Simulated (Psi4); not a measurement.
# AlCl2F (SMILES [F][Al]([Cl])[Cl]) at B3LYP/6-31G(d) (Cartesian functions)

What is the vertical singlet–triplet gap of AlCl2F at B3LYP/6-31G* (Cartesian functions)? 

The calculation is run with Psi4 1.11.

1 further run of the same task is left out (set aside as unsound or not needed).

## (1) The molecule

AlCl2F has 4 atoms, charge 0, and is taken as a singlet. As SMILES, `[F][Al]([Cl])[Cl]`. Geometry: a GFN2-xTB relaxation, a rough one for these elements and not checked as a minimum.

Bond lengths: Al1–Cl2 2.019 Å, Al1–Cl3 2.019 Å, Al1–F4 1.655 Å. Angles: Cl2–Al1–Cl3 127.3°, Cl2–Al1–F4 116.4°, Cl3–Al1–F4 116.4°.

## (2) Energy and forces at B3LYP/6-31G(d) (Cartesian functions)

File job.py:

```python
import psi4

psi4.set_memory('1600 MB')
psi4.set_num_threads(1)
psi4.set_output_file('alcl2f.out', False)

m = psi4.geometry("""
Al    -0.03341036    -0.05576582    -0.00005669
Cl     3.76987134    -0.35247172     0.02690970
Cl    -2.10071405     3.14987109    -0.03068915
F     -1.63574693    -2.74163356     0.00383614
units bohr
symmetry c1
no_reorient
no_com
""")

psi4.set_options({
    'basis': '6-31G*',
    'puream': False,
    'e_convergence': 1e-09,
    'd_convergence': 1e-08,
    'scf_type': 'pk',
    'dft_radial_points': 99,
    'dft_spherical_points': 590,
})

e, wfn = psi4.gradient("B3LYP", return_wfn=True)
print('gradient / Eh bohr^-1')
print(e.np.round(6))
print(f'energy = {wfn.energy():.10f} Eh')
for k, v in sorted(psi4.core.scalar_variables().items()):
    print(f'{k:45s} {v:18.10f}')
```

Run with:

```
$ python job.py
```

alcl2f.out, shortened:

```text
[...]
  Running in c1 symmetry.
[...]
  Nuclear repulsion =  247.327666126931831
[...]
  Multiplicity = 1
[...]
  Nalpha       = 28
  Nbeta        = 28
[...]
    Number of basis functions: 72
[...]
   @RKS iter   1: -1262.76311900949440   -2.49461e-01   7.41784e-03 ADIIS/DIIS
[...]
   @RKS iter  10: -1262.87693534432560   -7.50333e-12   5.72293e-09 DIIS
[...]
    Orbital Energies [Eh]
    ---------------------
    Doubly Occupied:
       1A   -101.558485     2A   -101.558465     3A    -56.130858
       4A    -24.680316     5A     -9.478433     6A     -9.478408
       7A     -7.238528     8A     -7.238501     9A     -7.234469
      10A     -7.234440    11A     -7.233645    12A     -7.233621
      13A     -4.217552    14A     -2.773748    15A     -2.769679
      16A     -2.768595    17A     -1.153362    18A     -0.850503
      19A     -0.839395    20A     -0.485700    21A     -0.432436
      22A     -0.428883    23A     -0.417606    24A     -0.393592
      25A     -0.368125    26A     -0.364617    27A     -0.356194
      28A     -0.344523
[...]
  @RKS Final Energy: -1262.87693534432560
   => Energetics <=
    Nuclear Repulsion Energy =            247.3276661269318311
    One-Electron Energy =               -2240.6662090359595823
    Two-Electron Energy =                 799.6015849765005896
    DFT Exchange-Correlation Energy =     -69.1399774117984833
    Empirical Dispersion Energy =           0.0000000000000000
    VV10 Nonlocal Energy =                  0.0000000000000000
    Total Energy =                      -1262.8769353443256023
[...]
 Multipole Moments:
 ------------------------------------------------------------------------------------
     Multipole            Electronic (a.u.)      Nuclear  (a.u.)        Total (a.u.)
 ------------------------------------------------------------------------------------
 L = 1.  Multiply by 2.5417464519 to convert [e a0] to [Debye]
 Dipole X            :        -13.0872827           13.2196169            0.1323342
 Dipole Y            :        -21.9335462           22.1561316            0.2225853
 Dipole Z            :          0.0299574           -0.0304624           -0.0005049
 Magnitude           :                                                    0.2589533
[...]
  -Total Gradient:
     Atom            X                  Y                   Z
    ------   -----------------  -----------------  -----------------
       1        0.017336519649     0.029211534545    -0.000046526069
       2       -0.026186859904    -0.001398371263    -0.000164920244
       3        0.011254577731    -0.023781785100     0.000202676420
       4       -0.002403123510    -0.004029466766     0.000008748850
[...]
```

The script printed:

```text
gradient / Eh bohr^-1
[[ 1.7337e-02  2.9212e-02 -4.7000e-05]
 [-2.6187e-02 -1.3980e-03 -1.6500e-04]
 [ 1.1255e-02 -2.3782e-02  2.0300e-04]
 [-2.4030e-03 -4.0290e-03  9.0000e-06]]
energy = -1262.8769353443 Eh
CURRENT ENERGY                                  -1262.8769353443
CURRENT REFERENCE ENERGY                        -1262.8769353443
DD SOLVATION ENERGY                                 0.0000000000
DFT FUNCTIONAL TOTAL ENERGY                     -1262.8769353443
DFT TOTAL ENERGY                                -1262.8769353443
DFT VV10 ENERGY                                     0.0000000000
DFT XC ENERGY                                     -69.1399774118
GRID ELECTRONS ALPHA                               27.9999998094
GRID ELECTRONS BETA                                27.9999998094
GRID ELECTRONS TOTAL                               55.9999996187
NUCLEAR REPULSION ENERGY                          247.3276661269
ONE-ELECTRON ENERGY                             -2240.6662090360
PCM POLARIZATION ENERGY                             0.0000000000
PE ENERGY                                           0.0000000000
SCF ITERATION ENERGY                            -1262.8769353443
SCF ITERATIONS                                     10.0000000000
SCF TOTAL ENERGY                                -1262.8769353443
TWO-ELECTRON ENERGY                               799.6015849765
XC GRID RADIAL POINTS                              99.0000000000
XC GRID SPHERICAL POINTS                          590.0000000000
XC GRID TOTAL POINTS                           221789.0000000000
```

Run time: 7.5 s. Hardware: 1 thread of Intel Xeon 6975P-C (Granite Rapids), shared host; peak memory 0.61 GiB.

## (3) The triplet: a single-point energy at UB3LYP/6-31G(d) (Cartesian functions)

File input.json:

```json
{
  "schema_name": "qcschema_input",
  "schema_version": 1,
  "molecule": {
    "schema_name": "qcschema_molecule",
    "schema_version": 2,
    "symbols": ["Al", "Cl", "Cl", "F"],
    "geometry": [-0.03341036, -0.05576582, -5.669e-05, 3.76987134, -0.35247172, 0.0269097, -2.10071405, 3.14987109, -0.03068915, -1.63574693, -2.74163356, 0.00383614],
    "molecular_charge": 0,
    "molecular_multiplicity": 3,
    "fix_symmetry": "c1"
  },
  "driver": "energy",
  "model": {
    "method": "b3lyp",
    "basis": "6-31G*"
  },
  "keywords": {
    "reference": "uks",
    "puream": false,
    "e_convergence": 1e-09,
    "d_convergence": 1e-08,
    "scf_type": "pk",
    "dft_radial_points": 99,
    "dft_spherical_points": 590,
    "maxiter": 200
  }
}
```

Run with:

```
$ psi4 --qcschema input.json -n 1 --memory 1600MB
```

stdout, shortened:

```text
[...]
  Running in c1 symmetry.
[...]
  Nuclear repulsion =  247.327666126931831
[...]
  Multiplicity = 3
[...]
  Nalpha       = 29
  Nbeta        = 27
[...]
    Number of basis functions: 72
[...]
   @UKS iter   1: -1262.51074191026260    2.91624e-03   7.38118e-03 ADIIS/DIIS
[...]
   @UKS iter  16: -1262.63009572632723   -2.95586e-12   3.02535e-09 DIIS
[...]
   @S^2 Observed:                2.004419260E+00
[...]
    Orbital Energies [Eh]
    ---------------------
    Alpha Occupied:
       1A   -101.605602     2A   -101.605558     3A    -56.092921
       4A    -24.683284     5A     -9.526082     6A     -9.526042
       7A     -7.289908     8A     -7.289862     9A     -7.282688
      10A     -7.282650    11A     -7.279039    12A     -7.278999
      13A     -4.182862    14A     -2.736663    15A     -2.734744
      16A     -2.734056    17A     -1.155905    18A     -0.897572
      19A     -0.888637    20A     -0.501574    21A     -0.452761
      22A     -0.451726    23A     -0.421405    24A     -0.420019
      25A     -0.418645    26A     -0.400778    27A     -0.395048
      28A     -0.389975    29A     -0.111634
    Alpha Virtual:
[...]
  @UKS Final Energy: -1262.63009572632723
   => Energetics <=
    Nuclear Repulsion Energy =            247.3276661269318311
    One-Electron Energy =               -2239.4884581118958522
    Two-Electron Energy =                 798.6007947644641263
    DFT Exchange-Correlation Energy =     -69.0700985058274313
    Empirical Dispersion Energy =           0.0000000000000000
    VV10 Nonlocal Energy =                  0.0000000000000000
    Total Energy =                      -1262.6300957263272267
[...]
 Multipole Moments:
 ------------------------------------------------------------------------------------
     Multipole            Electronic (a.u.)      Nuclear  (a.u.)        Total (a.u.)
 ------------------------------------------------------------------------------------
 L = 1.  Multiply by 2.5417464519 to convert [e a0] to [Debye]
 Dipole X            :         -0.1406479            0.4703374            0.3296896
 Dipole Y            :         -0.2362387            0.7882877            0.5520489
 Dipole Z            :          0.0009741           -0.0010839           -0.0001098
 Magnitude           :                                                    0.6430033
[...]
```

The result, in JSON:

```text
{
 "driver": "energy",
 "model": {
  "method": "b3lyp",
  "basis": "6-31G*"
 },
 "success": true,
 "return_result": -1262.6300957263272,
 "properties": {
  "calcinfo_nbasis": 72,
  "calcinfo_nmo": 72,
  "calcinfo_nalpha": 29,
  "calcinfo_nbeta": 27,
  "calcinfo_natom": 4,
  "nuclear_repulsion_energy": 247.32766612693183,
  "return_energy": -1262.6300957263272,
  "scf_one_electron_energy": -2239.488458111896,
  "scf_two_electron_energy": 798.6007947644641,
  "scf_xc_energy": -69.07009850582743,
  "scf_dipole_moment": [0.32968955687900303, 0.5520489236016748, -0.00010981255577132559],
  "scf_total_energy": -1262.6300957263272,
  "scf_iterations": 16
 }
}
```

Run time: 11 s. Hardware: 1 thread of Intel Xeon 6975P-C (Granite Rapids), shared host; peak memory 0.61 GiB.

## (4) Outcome

At B3LYP/6-31G* (Cartesian functions):

| quantity | value |
| --- | --- |
| singlet: total energy | -1262.87694 Eh |
| singlet: dipole moment | 0.66 D |
| singlet: HOMO energy | -9.37 eV |
| singlet: LUMO energy | -1.42 eV |
| singlet: HOMO–LUMO gap | 7.95 eV |
| singlet: largest force on an atom | 1.747 eV/Å |
| triplet: total energy | -1262.63010 Eh |
| triplet: dipole moment | 1.63 D |
| triplet: HOMO energy (highest over α and β) | -3.04 eV |
| triplet: ⟨S²⟩ | 2.004 |
| vertical energy of the triplet above the singlet | 6.717 eV |

What this shows: At this shape the triplet lies 6.72 eV (155 kcal/mol) above the singlet. The largest force (singlet) is 1.75 eV/Å: the shape isn't a stationary point for this species at this level.
